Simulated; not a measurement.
# SiC5: what a guessed cell relaxes into, part 2 of 3

Aim: relax a trial structure of SiC5 and see where it ends.

DFT PBE, scalar-relativistic, plane waves, PAW. The steps go on from the part before.

## (5) Coarse relaxation, continued

The end of the coarse run is made exact in the group found at a tolerance of 0.06 Å and reduced to its primitive cell.

Input file input.yaml:

```yaml
crystal:
  lattice:
    - [3.8314145601, 0.0, 0.0]
    - [0.0, 3.8314145601, 0.0]
    - [0.0, 0.0, 3.3824067442]
  atoms:
    - { symbol: Si, position: [0.5, 0.5, 0.0] }
    - { symbol: C, position: [0.8041328759, 0.8041328759, 0.5] }
    - { symbol: C, position: [0.1958671241, 0.1958671241, 0.5] }
    - { symbol: C, position: [0.1958671241, 0.8041328759, 0.5] }
    - { symbol: C, position: [0.8041328759, 0.1958671241, 0.5] }
    - { symbol: C, position: [0.0, 0.0, 0.0] }
basis:
  ecutwfc: 420
kpoints:
  mp_grid: { grid: [4, 4, 6] }
hamiltonian:
  xc: pbe
scf:
  occupations: { method: gaussian, width: 0.1 }
  lower_state_search: "off"
output:
  forces: true
  stress: true
  eigenvalues: true
relax:
  adjacent_minimum: "off"
  f_tol: 0.04
  max_steps: 70
  cell: { stress_tol: 0.4 }
```

Started as:

```sh
$ dft run input.yaml --threads 1 --pin off --max-ram 2560MiB --backend cpu --events-out ev --progress --plain --runs-dir out
```

The log of the run (excerpt; [...] marks lines left out):

```text
[...]
relax step   5: F+E_penalty+E_count = -1875.50752364 eV  Δ(F+E_penalty+E_count) = -4.580e-3 eV  max|allowed force component| = 1.571e-2 eV/Å  Δτ_max = 0.0000 Å  P = +0.108 GPa  Ω = 51.240 Å³  stress off target by 1.45e-1 GPa  SCF on the basis re-selected at this cell (its energy is not [...]
SCF converged after 6 iterations
Free energy (F): -1875.507524 eV
[...]
E sigma→0 (E₀):  -1875.501008 eV
[...]
    - [0.0, 0.0, 3.4346146386204257]
  atoms:
    - { symbol: Si, position: [0.5000000000000001, 0.5000000000000001, 0.0] }
    - { symbol: C, position: [0.8065240493364668, 0.8065240493364668, 0.5] }
    - { symbol: C, position: [0.19347595066353349, 0.19347595066353349, 0.5] }
    - { symbol: C, position: [0.19347595066353349, 0.8065240493364668, 0.5] }
    - { symbol: C, position: [0.8065240493364668, 0.19347595066353349, 0.5] }
    - { symbol: C, position: [-2.829769933476504e-20, 1.8865132889843276e-20, 0.0] }
```

Wall time 9.3 s (1 thread of Intel Xeon Platinum 8259CL at 2.50GHz (Skylake/Cascade Lake), shared host); peak memory 0.38 GiB.

## (6) Spin check on a coarse mesh

Input file input.yaml:

```yaml
crystal:
  lattice:
    - [3.8624757952, 0.0, 0.0]
    - [0.0, 3.8624757952, 0.0]
    - [0.0, 0.0, 3.4346146386]
  atoms:
    - { symbol: Si, position: [0.5, 0.5, 0.0] }
    - { symbol: C, position: [0.8065240493, 0.8065240493, 0.5], spin: 1.0 }
    - { symbol: C, position: [0.1934759507, 0.1934759507, 0.5], spin: 1.0 }
    - { symbol: C, position: [0.1934759507, 0.8065240493, 0.5], spin: 1.0 }
    - { symbol: C, position: [0.8065240493, 0.1934759507, 0.5], spin: 1.0 }
    - { symbol: C, position: [0.0, 0.0, 0.0], spin: 1.0 }
basis:
  ecutwfc: 420
kpoints:
  mp_grid: { grid: [4, 4, 6] }
hamiltonian:
  xc: pbe
scf:
  occupations: { method: gaussian, width: 0.1 }
  lower_state_search: "off"
output:
  forces: true
  stress: true
  eigenvalues: true
  populations: true
magnetization:
  spin_polarized: true
```

Started as:

```sh
$ dft run input.yaml --threads 1 --pin off --max-ram 2560MiB --backend cpu --events-out ev --progress --plain --runs-dir out
```

The log of the run (excerpt; [...] marks lines left out):

```text
[...]
SCF converged after 16 iterations
Magnetization: -0.0000 μB (12.0000 up, 12.0000 down)
Absolute magnetization: 0.0000 μB (∫|ρ↑−ρ↓|, with the PAW one-centre terms)
Spin contamination: 0.0000 ħ² per cell (⟨S²⟩ above its minimum at these occupations)
[...]
--- Löwdin populations: 6 sites ---
  site symbol       q [e]    m [muB]
     0     Si      3.2616    -0.0000
     1      C      4.0949    -0.0000
     2      C      4.0949    -0.0000
     3      C      4.0949    -0.0000
     4      C      4.0949    -0.0000
     5      C      4.1460     0.0000
  spilling = 0.008872 (of n_electrons = 24.000000)
```

Run time: 6 s. Hardware: 1 thread of Intel Xeon Platinum 8259CL at 2.50GHz (Skylake/Cascade Lake), shared host; peak memory 0.38 GiB.

Per atom:

```csv
atom,Löwdin electrons
Si1,3.26
C2,4.09
C3,4.09
C4,4.09
C5,4.09
C6,4.15
```

The Löwdin counts miss 0.21 of the 24 electrons, which the atomic orbitals do not span, so they are no charges.

The same cell is solved with trial moments on C. The largest site moment that stays is 0.00 μB and the cell's total 0.00 μB. The workflow keeps spin only above 0.25 μB on a site, so the next run goes without spin.

## (7) Full relaxation

The end of the coarse run is made exact in the group found at a tolerance of 0.06 Å and reduced to its primitive cell.

Input file input.yaml:

```yaml
crystal:
  lattice:
    - [3.8624757952, 0.0, 0.0]
    - [0.0, 3.8624757952, 0.0]
    - [0.0, 0.0, 3.4346146386]
  atoms:
    - { symbol: Si, position: [0.5, 0.5, 0.0] }
    - { symbol: C, position: [0.8065240493, 0.8065240493, 0.5] }
    - { symbol: C, position: [0.1934759507, 0.1934759507, 0.5] }
    - { symbol: C, position: [0.1934759507, 0.8065240493, 0.5] }
    - { symbol: C, position: [0.8065240493, 0.1934759507, 0.5] }
    - { symbol: C, position: [0.0, 0.0, 0.0] }
basis:
  ecutwfc: 420
kpoints:
  mp_grid: { grid: [10, 10, 12] }
hamiltonian:
  xc: pbe
scf:
  occupations: { method: gaussian, width: 0.1 }
output:
  forces: true
  stress: true
  eigenvalues: true
relax:
  adjacent_minimum: "off"
  f_tol: 0.01
  max_steps: 80
  cell: { stress_tol: 0.05 }
```

Started as:

```sh
$ dft run input.yaml --threads 1 --pin off --max-ram 2560MiB --backend cpu --events-out ev --progress --plain --runs-dir out
```

The log of the run:

```text
Warning: RAYON_NUM_THREADS=1 ignored (pool sized by the plan → 1); use --threads N
[... 9 set-up lines as earlier in the session ...]
Crystal: 6 atoms, lattice volume = 51.240 Å³
Basis set: ecut = 420 eV, 1027 PW (Γ), exchange–correlation on 54×54×48 points (8 copies of the dense FFT grid, shifted against one another)
Bands: 18, of which v1, the nominal top of the filled ones, is band 12 counted from 1 (11 counted from 0)
[... 1 set-up line as earlier in the session ...]
Space group: P4/mmm (ITA 123), of the structure as read, at distance tolerance 3.7e-5 Å
k-points: 147 of 1200
[... 8 set-up lines as earlier in the session ...]
SCF iter   1: F=—  HF=-1875.512786 eV  |F-HF|=—  |Δ(HF+E_count)|=         —  Δρ=1.18e-2  dr2=4.02e-2  ethr=1.77e-3  ⟨swp⟩=5.7  Hψ=13882  notcnv=0  defer=8
preconditioner: auto → Kerker (q_TF=auto, 2.404 Å⁻¹)  [metal: Δε(μ)=0.021 eV  Ē_g=10.867 eV  σ=0.100 eV  W_gap=0.12  n_scr=10 (ndim 8)  ℏωp=25.4 eV  f_vac=0.000  D(μ)=1.22/eV (n_scr^D=6)]
SCF iter   2: F=—  HF=-1875.506465 eV  |F-HF|=—  |Δ(HF+E_count)|=   6.32e-3  Δρ=6.24e-3  dr2=1.14e-2  ethr=1.67e-4  ⟨swp⟩=1.0  Hψ=3822  notcnv=0  defer=9
SCF iter   3: F=—  HF=-1875.504202 eV  |F-HF|=—  |Δ(HF+E_count)|=   2.26e-3  Δρ=4.84e-4  dr2=1.02e-4  ethr=4.75e-5  ⟨swp⟩=2.6  Hψ=4151  notcnv=0  defer=9
SCF iter   4: F=—  HF=-1875.504224 eV  |F-HF|=—  |Δ(HF+E_count)|=   2.19e-5  Δρ=1.04e-4  dr2=6.15e-6  ethr=4.26e-7  ⟨swp⟩=2.4  Hψ=4246  notcnv=0  defer=9
SCF iter   5: F=—  HF=-1875.504307 eV  |F-HF|=—  |Δ(HF+E_count)|=   8.37e-5  Δρ=2.56e-5  dr2=3.26e-7  ethr=2.56e-8  ⟨swp⟩=2.3  Hψ=4167  notcnv=0  defer=9
SCF iter   6: F=-1875.504307 eV  HF=-1875.504307 eV  |F-HF|=4.48e-9  |Δ(HF+E_count)|=   2.29e-7  Δρ=4.07e-6  dr2=9.78e-9  ethr=4.17e-10  ⟨swp⟩=8.2  Hψ=13316  notcnv=0
SCF 1 converged in 6 iterations: F = -1875.504307 eV  dr2 = 9.78e-9
relax step   1: F+E_penalty+E_count = -1875.50430749 eV  Δ(F+E_penalty+E_count) = +0.000e0 eV  max|allowed force component| = 2.963e-1 eV/Å  Δτ_max = 0.0000 Å  P = -0.189 GPa  Ω = 51.240 Å³  (6 SCF iters, dr2 threshold 1.00e-7 eV, accepted)
Crystal: 6 atoms, lattice volume = 51.090 Å³
Basis set: ecut = 420 eV, 1011 PW (Γ), exchange–correlation on 54×54×48 points (8 copies of the dense FFT grid, shifted against one another)
[... 2 set-up lines as earlier in the session ...]
iter 1 solved again at ethr=1.56e-5 eV; its pass at ethr=3.10e-3 eV (dr2=3.73e-3 eV) is discarded
SCF iter   1: F=—  HF=-1875.536747 eV  |F-HF|=—  |Δ(HF+E_count)|=         —  Δρ=3.10e-3  dr2=3.82e-3  ethr=1.56e-5  ⟨swp⟩=1.6  Hψ=16758  notcnv=0
preconditioner: auto → Kerker (q_TF=auto, 2.405 Å⁻¹)  [metal: Δε(μ)=0.017 eV  Ē_g=10.918 eV  σ=0.100 eV  W_gap=0.10  n_scr=10 (ndim 8)  ℏωp=25.5 eV  f_vac=0.000  D(μ)=1.87/eV (n_scr^D=18)]
SCF iter   2: F=—  HF=-1875.536106 eV  |F-HF|=—  |Δ(HF+E_count)|=   6.42e-4  Δρ=1.58e-3  dr2=1.09e-3  ethr=1.56e-5  ⟨swp⟩=1.0  Hψ=2647  notcnv=0
SCF iter   3: F=—  HF=-1875.535847 eV  |F-HF|=—  |Δ(HF+E_count)|=   2.58e-4  Δρ=2.09e-4  dr2=2.81e-5  ethr=4.53e-6  ⟨swp⟩=2.2  Hψ=3757  notcnv=0
SCF iter   4: F=—  HF=-1875.535935 eV  |F-HF|=—  |Δ(HF+E_count)|=   8.75e-5  Δρ=5.51e-5  dr2=1.32e-6  ethr=1.17e-7  ⟨swp⟩=2.6  Hψ=4371  notcnv=0
iter 5 did not close the SCF: its close was put off for the readings that it lacked (scf_convergence_deferred on its scf_iter line)
SCF iter   5: F=-1875.535936 eV  HF=-1875.535936 eV  |F-HF|=3.35e-8  |Δ(HF+E_count)|=   9.20e-7  Δρ=1.14e-5  dr2=7.00e-8  ethr=5.52e-9  ⟨swp⟩=2.1  Hψ=4110  notcnv=0
SCF iter   6: F=-1875.535936 eV  HF=-1875.535936 eV  |F-HF|=5.88e-10  |Δ(HF+E_count)|=   5.30e-8  Δρ=1.47e-6  dr2=9.12e-10  ethr=2.92e-10  ⟨swp⟩=2.1  Hψ=9228  notcnv=0
SCF 2 converged in 6 iterations: F = -1875.535936 eV  dr2 = 9.12e-10
relax step   2: F+E_penalty+E_count = -1875.53593561 eV  Δ(F+E_penalty+E_count) = -3.163e-2 eV  max|allowed force component| = 1.165e-1 eV/Å  Δτ_max = 0.0003 Å  P = -0.082 GPa  Ω = 51.090 Å³  energy of the carried Pulay correction = +4.029e-4 eV  (6 SCF iters, dr2 threshold 6.00e-7 eV, accepted)
Crystal: 6 atoms, lattice volume = 50.561 Å³
iter 1 solved again at ethr=1.02e-3 eV; its pass at ethr=3.10e-3 eV (dr2=2.46e-1 eV) is discarded
SCF iter   1: F=—  HF=-1875.699473 eV  |F-HF|=—  |Δ(HF+E_count)|=         —  Δρ=1.96e-2  dr2=2.43e-1  ethr=1.02e-3  ⟨swp⟩=1.1  Hψ=18276  notcnv=0
preconditioner: auto → Kerker (q_TF=auto, 2.410 Å⁻¹)  [metal: Δε(μ)=0.035 eV  Ē_g=11.288 eV  σ=0.100 eV  W_gap=0.20  n_scr=10 (ndim 8)  ℏωp=25.6 eV  f_vac=0.000  D(μ)=1.83/eV (n_scr^D=18)]
SCF iter   2: F=—  HF=-1875.662373 eV  |F-HF|=—  |Δ(HF+E_count)|=   3.71e-2  Δρ=8.78e-3  dr2=5.42e-2  ethr=1.01e-3  ⟨swp⟩=1.5  Hψ=2729  notcnv=0
SCF iter   3: F=—  HF=-1875.651838 eV  |F-HF|=—  |Δ(HF+E_count)|=   1.05e-2  Δρ=1.45e-3  dr2=1.05e-3  ethr=2.26e-4  ⟨swp⟩=1.6  Hψ=3317  notcnv=0
SCF iter   4: F=—  HF=-1875.651807 eV  |F-HF|=—  |Δ(HF+E_count)|=   3.11e-5  Δρ=4.60e-4  dr2=1.60e-4  ethr=4.38e-6  ⟨swp⟩=2.4  Hψ=4732  notcnv=0  defer=1
SCF iter   5: F=—  HF=-1875.651922 eV  |F-HF|=—  |Δ(HF+E_count)|=   1.14e-4  Δρ=1.23e-4  dr2=8.37e-6  ethr=6.68e-7  ⟨swp⟩=2.5  Hψ=3919  notcnv=0  defer=1
SCF iter   6: F=—  HF=-1875.651927 eV  |F-HF|=—  |Δ(HF+E_count)|=   5.37e-6  Δρ=3.11e-5  dr2=7.02e-7  ethr=3.49e-8  ⟨swp⟩=2.2  Hψ=3987  notcnv=0  defer=1
SCF iter   7: F=-1875.651927 eV  HF=-1875.651927 eV  |F-HF|=8.21e-10  |Δ(HF+E_count)|=   3.04e-7  Δρ=4.07e-6  dr2=1.33e-8  ethr=2.50e-9  ⟨swp⟩=5.9  Hψ=12315  notcnv=0
SCF 3 converged in 7 iterations: F = -1875.651927 eV  dr2 = 1.33e-8
relax step   3: F+E_penalty+E_count = -1875.65192747 eV  Δ(F+E_penalty+E_count) = -1.160e-1 eV  max|allowed force component| = 3.870e-1 eV/Å  Δτ_max = 0.0186 Å  P = +3.730 GPa  Ω = 50.561 Å³  energy of the carried Pulay correction = +1.829e-3 eV  (7 SCF iters, dr2 threshold 6.00e-7 eV, accepted)
[... from here on, the SCF cycles and remarks between the steps are left out ...]
relax step   4: F+E_penalty+E_count = -1875.89897205 eV  Δ(F+E_penalty+E_count) = -2.470e-1 eV  max|allowed force component| = 5.765e-2 eV/Å  Δτ_max = 0.0139 Å  P = +4.012 GPa  Ω = 50.573 Å³  energy of the carried Pulay correction = +1.794e-3 eV  (6 SCF iters, dr2 threshold 6.00e-7 eV, accepted)
relax step   5: F+E_penalty+E_count = -1875.90256108 eV  Δ(F+E_penalty+E_count) = -3.589e-3 eV  max|allowed force component| = 3.574e-1 eV/Å  Δτ_max = 0.0004 Å  P = -2.833 GPa  Ω = 52.276 Å³  energy of the carried Pulay correction = -2.742e-3 eV  (6 SCF iters, dr2 threshold 6.00e-7 eV, accepted)
relax step   6: F+E_penalty+E_count = -1875.92024779 eV  Δ(F+E_penalty+E_count) = -1.769e-2 eV  max|allowed force component| = 5.931e-2 eV/Å  Δτ_max = 0.0091 Å  P = -0.306 GPa  Ω = 51.861 Å³  energy of the carried Pulay correction = -1.651e-3 eV  (6 SCF iters, dr2 threshold 6.00e-7 eV, accepted)
relax step   7: F+E_penalty+E_count = -1875.98019002 eV  Δ(F+E_penalty+E_count) = -5.994e-2 eV  max|allowed force component| = 7.864e-1 eV/Å  Δτ_max = 0.0211 Å  P = +3.633 GPa  Ω = 51.209 Å³  energy of the carried Pulay correction = +8.183e-5 eV  (6 SCF iters, dr2 threshold 6.00e-7 eV, accepted)
relax step   8: F+E_penalty+E_count = -1875.99505313 eV  Δ(F+E_penalty+E_count) = -1.486e-2 eV  max|allowed force component| = 4.824e-1 eV/Å  Δτ_max = 0.0124 Å  P = +0.157 GPa  Ω = 51.471 Å³  energy of the carried Pulay correction = -6.173e-4 eV  (6 SCF iters, dr2 threshold 6.00e-7 eV, accepted)
relax step   9: F+E_penalty+E_count = -1876.03033538 eV  Δ(F+E_penalty+E_count) = -3.528e-2 eV  max|allowed force component| = 1.296e-1 eV/Å  Δτ_max = 0.0139 Å  P = -1.125 GPa  Ω = 51.017 Å³  energy of the carried Pulay correction = +5.966e-4 eV  (5 SCF iters, dr2 threshold 6.00e-7 eV, accepted)
relax step  10: F+E_penalty+E_count = -1876.03437140 eV  Δ(F+E_penalty+E_count) = -4.036e-3 eV  max|allowed force component| = 6.020e-3 eV/Å  Δτ_max = 0.0009 Å  P = -0.281 GPa  Ω = 50.850 Å³  energy of the carried Pulay correction = +1.047e-3 eV  (4 SCF iters, dr2 threshold 6.00e-7 eV, accepted)
relax step  11: F+E_penalty+E_count = -1876.03467756 eV  Δ(F+E_penalty+E_count) = -3.062e-4 eV  max|allowed force component| = 1.616e-3 eV/Å  Δτ_max = 0.0004 Å  P = -0.021 GPa  Ω = 50.765 Å³  energy of the carried Pulay correction = +1.276e-3 eV  (4 SCF iters, dr2 threshold 2.36e-7 eV, accepted)
relax step  12: F+E_penalty+E_count = -1876.06635334 eV  Δ(F+E_penalty+E_count) = -3.168e-2 eV  max|allowed force component| = 1.666e-2 eV/Å  Δτ_max = 0.0000 Å  P = +0.737 GPa  Ω = 50.765 Å³  stress off target by 1.22e0 GPa  SCF on the basis re-selected at this cell (its energy is not comparable with the rows above)  (7 SCF iters)
relax step  13: F+E_penalty+E_count = -1876.06653606 eV  Δ(F+E_penalty+E_count) = -1.827e-4 eV  max|allowed force component| = 7.045e-4 eV/Å  Δτ_max = 0.0023 Å  P = +0.039 GPa  Ω = 51.065 Å³  energy of the carried Pulay correction = -9.595e-4 eV  (4 SCF iters, dr2 threshold 6.00e-7 eV, accepted)
relax step  14: F+E_penalty+E_count = -1876.06648630 eV  Δ(F+E_penalty+E_count) = +4.976e-5 eV  max|allowed force component| = 1.064e-4 eV/Å  Δτ_max = 0.0001 Å  P = -0.001 GPa  Ω = 51.081 Å³  energy of the carried Pulay correction = -1.012e-3 eV  (4 SCF iters, dr2 threshold 7.69e-9 eV, accepted)
iter 1 solved again at ethr=9.44e-8 eV; its pass at ethr=3.10e-3 eV (dr2=2.27e-5 eV) is discarded
SCF iter   1: F=—  HF=-1876.067409 eV  |F-HF|=—  |Δ(HF+E_count)|=         —  Δρ=3.59e-5  dr2=9.47e-8  ethr=9.44e-8  ⟨swp⟩=3.6  Hψ=20687  notcnv=0
SCF iter   2: F=—  HF=-1876.067473 eV  |F-HF|=—  |Δ(HF+E_count)|=   6.44e-5  Δρ=1.91e-5  dr2=2.52e-8  ethr=3.94e-10  ⟨swp⟩=2.2  Hψ=4450  notcnv=0
SCF iter   3: F=—  HF=-1876.067473 eV  |F-HF|=—  |Δ(HF+E_count)|=   9.58e-8  Δρ=1.29e-6  dr2=5.63e-10  ethr=1.05e-10  ⟨swp⟩=2.0  Hψ=4245  notcnv=0
SCF iter   4: F=-1876.067473 eV  HF=-1876.067473 eV  |F-HF|=3.37e-11  |Δ(HF+E_count)|=  2.75e-10  Δρ=3.77e-7  dr2=3.04e-11  ethr=1.00e-12  ⟨swp⟩=5.7  Hψ=10460  notcnv=0
SCF 15 converged in 4 iterations: F = -1876.067473 eV  dr2 = 3.04e-11
relax step  15: F+E_penalty+E_count = -1876.06747338 eV  Δ(F+E_penalty+E_count) = -9.871e-4 eV  max|allowed force component| = 5.935e-5 eV/Å  Δτ_max = 0.0000 Å  P = +0.028 GPa  Ω = 51.081 Å³  stress off target by 3.83e-2 GPa  SCF on the basis re-selected at this cell (its energy is not comparable with the rows above)  (4 SCF iters)
basis re-selected at this cell: Δ(F+E_penalty+E_count) = -9.871e-4 eV, ΔP = +0.029 GPa vs the last step (what re-selecting the basis moved, of the pressure what is left beyond the Pulay correction that the steps carried, after the strain that the cell walked since its last selection, with what the two solves' SCF thresholds leave and, on support functions, any second-order correction that the steps lacked; it is no measure of the basis error at this ecutwfc). This SCF's stress stands 3.83e-2 GPa from its target on what of the cell is left free (relax.cell.stress_tol is 5.00e-2 GPa) and its largest allowed force component is 5.94e-5 eV/Å (relax.f_tol is 1.00e-2 eV/Å): within both
SCF converged after 4 iterations
Free energy (F): -1876.067473 eV
Harris-Foulkes:  -1876.067473 eV  (|F-HF|=3.37e-11)
Internal energy: -1876.060721 eV  (E = F + TS)
E sigma→0 (E₀):  -1876.064097 eV
Entropy (-TS):   -0.006753 eV (-1.125 meV/atom)
Fermi energy:    10.135534 eV
--- Per-component energies (eV) ---
  E_band       = 53.419466
  E_kinetic    = 471.424780
  E_local      = -558.525150  (includes V_loc(G=0)·N_el)
  E_nonlocal   = 161.406630
  E_hartree    = 175.008592
  E_xc         = -293.299356
  E_vxc        = -341.789310  (∫ρ·V_xc dr)
  E_paw        = -1003.343729  (= ΣΔE_a)
  E_vpaw       = -29.114800  (= ΣTr[D̂ρ^β])
  E_aug_tail   = 0.000037  (compensation charges beyond the density's cutoff)
  E_ewald      = -828.732525
  E_smearing   = -0.006753  (= −TS)
  E_closure    = 0.000000  (closes the sum)
  Σ components = -1876.067473   (vs F -1876.067473, Δ=0.00e0)
--- Forces (eV/Å), atoms counted from 1 ---
  atom   1  Si     0.00000000     0.00000000     0.00000000
  atom   2  C     -0.00005935    -0.00005935     0.00000000
  atom   3  C      0.00005935     0.00005935     0.00000000
  atom   4  C      0.00005935    -0.00005935     0.00000000
  atom   5  C     -0.00005935     0.00005935     0.00000000
  atom   6  C      0.00000000     0.00000000     0.00000000
  max |Σ_I F_I| component: 1.39e-16 eV/Å
--- Stress (GPa, compression-positive) ---
        0.038335       0.000000       0.000000
        0.000000       0.038335       0.000000
        0.000000       0.000000       0.007622
  P = ⅓ Tr σ = 0.0281 GPa (0.281 kbar)
--- Band table (eV; the first three rows and the last of 147) ---
  k-point 0: bands = ["-11.2939", "-2.5416", "-2.5416", "-1.4250", "1.4346", "2.3743", "5.7414", "5.7414", "6.2573", "6.2975", "10.2125", "10.2125", "10.7705", "12.0083", "12.0083", "13.9993", "15.1975", "16.7088"]
  k-point 1: bands = ["-11.2154", "-2.4545", "-2.4545", "-1.3485", "0.7236", "2.4265", "5.8176", "5.8176", "6.3689", "7.1159", "9.1062", "9.1062", "10.4274", "13.0692", "13.0692", "13.4145", "14.9247", "17.7474"]
  k-point 2: bands = ["-10.9855", "-2.1967", "-2.1967", "-1.3150", "-0.4506", "2.5740", "6.0118", "6.0118", "6.5787", "7.5201", "7.5201", "8.8615", "9.3375", "13.1051", "14.2237", "14.3690", "14.3690", "17.2976"]
  k-point 146: bands = ["-9.3078", "-4.4621", "-1.7245", "-1.7245", "1.6282", "2.1996", "2.1996", "3.5740", "5.7143", "7.4941", "8.9964", "8.9964", "12.6382", "12.6382", "14.5574", "15.0255", "15.5707", "16.3017"]
--- Relaxed structure (13 steps of the walk, 13 accepted, 2 SCFs on fresh bases) ---
  F+E_penalty+E_count = -1876.06747338 eV   max|allowed force component| = 5.935e-5 eV/Å   (the final SCF, on the basis selected at the relaxed cell)
  cell:  # Å, volume = 51.0812 Å³
    - [4.189324599547737, 7.00978097020259e-34, 0.0]
    - [9.012575533117615e-34, 4.189324599547737, 0.0]
    - [0.0, 0.0, 2.910536601212979]
  atoms:
    - { symbol: Si, position: [0.49999999999999994, 0.49999999999999994, 0.0] }
    - { symbol: C, position: [0.8138676220900419, 0.8138676220900419, 0.49999999999999994] }
    - { symbol: C, position: [0.18613237790995807, 0.18613237790995807, 0.49999999999999994] }
    - { symbol: C, position: [0.18613237790995807, 0.8138676220900419, 0.49999999999999994] }
    - { symbol: C, position: [0.8138676220900419, 0.18613237790995807, 0.49999999999999994] }
    - { symbol: C, position: [2.9298203471930093e-19, 1.2163725193935036e-19, 0.0] }
```

It took 2.5 min on 1 thread of Intel Xeon Platinum 8259CL at 2.50GHz (Skylake/Cascade Lake), shared host; peak memory 0.46 GiB.

Step by step:

```
step  E - E(step 1) (eV/cell)  largest force component (eV/Å)  pressure (GPa)  volume (Å³)
   1                   0.0000                          0.2963           -0.19        51.24
   2                  -0.0316                          0.1165           -0.08        51.09
   3                  -0.1476                          0.3870            3.73        50.56
   4                  -0.3947                          0.0576            4.01        50.57
   5                  -0.3983                          0.3574           -2.83        52.28
   6                  -0.4159                          0.0593           -0.31        51.86
   7                  -0.4759                          0.7864            3.63        51.21
   8                  -0.4907                          0.4824            0.16        51.47
   9                  -0.5260                          0.1296           -1.12        51.02
  10                  -0.5301                          0.0060           -0.28        50.85
  11                  -0.5304                          0.0016           -0.02        50.77
  12                  -0.5620                          0.0167            0.74        50.77
  13                  -0.5622                          0.0007            0.04        51.06
  14                  -0.5622                          0.0001            0.00        51.08
  15                  -0.5632                          0.0001            0.03        51.08
```

Step 1 is the start. Steps 12, 15 each repeat the geometry before them on a plane-wave basis chosen anew, so the energy can jump there without any move.

|  | before | after | change |
| --- | --- | --- | --- |
| a (Å) | 3.862 | 4.189 | +8.5 % |
| b (Å) | 3.862 | 4.189 | +8.5 % |
| c (Å) | 3.435 | 2.911 | -15.3 % |
| volume (Å³/atom) | 8.54 | 8.51 | -0.3 % |
| shortest distance (Å) | 1.495 | 1.560 | +4.3 % |
| space group (0.01 Å) | P4/mmm | P4/mmm | same |

Forces and stress were held to the start's 16 operations: a distortion of lower symmetry was not tested.

[end of part 2 of 3]
